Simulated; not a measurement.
CH2BNO, SMILES OC1=NB1, energies of removing a hydrogen

Computed with the Python package of the program (0.2.0).

Interactive session:
```pycon
>>> import dft
>>> params = {
...     'basis_set': 'def2-TZVPP',
...     'functional': 'pbe0',
... }
>>> def single_point(molecule, charge=0, unpaired=0):
...     calc = (
...         molecule.calculation()
...         .basis(gaussian=params['basis_set'])
...         .functional(params['functional'])
...         .accuracy('medium')
...     )
...     if charge:
...         calc = calc.charge(charge)
...     if unpaired:
...         calc = calc.spin('collinear', total=unpaired)
...     return calc.run(threads=1).report['free_energy_ev']
...
>>> def without(molecule, index):
...     rest = dft.Crystal.molecule()
...     for i, site in enumerate(molecule.cartesian_sites):
...         if i != index:
...             rest = rest.atom(site.symbol, site.position_ang)
...     return rest
...
>>> geometry_ang = [
...     ('O', (0.737, 0.5499, -1.2568)),
...     ('C', (0.0231, -0.0459, -0.2293)),
...     ('N', (-0.7699, -1.0871, 0.2046)),
...     ('B', (-0.2766, -0.0613, 1.1782)),
...     ('H', (0.6783, 0.1869, -2.2156)),
...     ('H', (-0.3497, 0.3935, 2.2726)),
... ]
>>> geometry = dft.Crystal.molecule()
>>> for symbol, xyz in geometry_ang:
...     geometry = geometry.atom(symbol, xyz)
...
>>> whole = single_point(geometry, 0)

>>> hydrogen = single_point(dft.Crystal.molecule().atom('H', (0, 0, 0)), 0, 1)
>>> print(f'E(molecule) = {whole:.5f} eV, E(H) = {hydrogen:.5f} eV')
E(molecule) = -5276.84963 eV, E(H) = -13.63389 eV
>>> for index in [4, 5]:
...     radical = single_point(without(geometry, index), 0, 1)
...     print(f'H{index}: homolysis {(radical + hydrogen - whole):.3f} eV')
...     anion = single_point(without(geometry, index), -1)
...     print(f'H{index}: loss of a proton {(anion - whole):.3f} eV')
...
H4: homolysis 4.024 eV
H4: loss of a proton 15.168 eV
H5: homolysis 4.720 eV
H5: loss of a proton 17.576 eV
```

Caveats:
- The settings weren't tested for convergence.
- The geometry is a force-field or estimated start, not a minimum of this method, and the basis set is short of its limit. All parts are taken at fixed geometry, without zero-point energy.
- Anions want diffuse functions, which this basis lacks.
- Timing: 11 s on 1 thread of Intel(R) Xeon(R) 6975P-C (Granite Rapids), on a shared host, peak memory 0.3 GiB.

(Lines on the test bed's own set-up are left out of the output.)
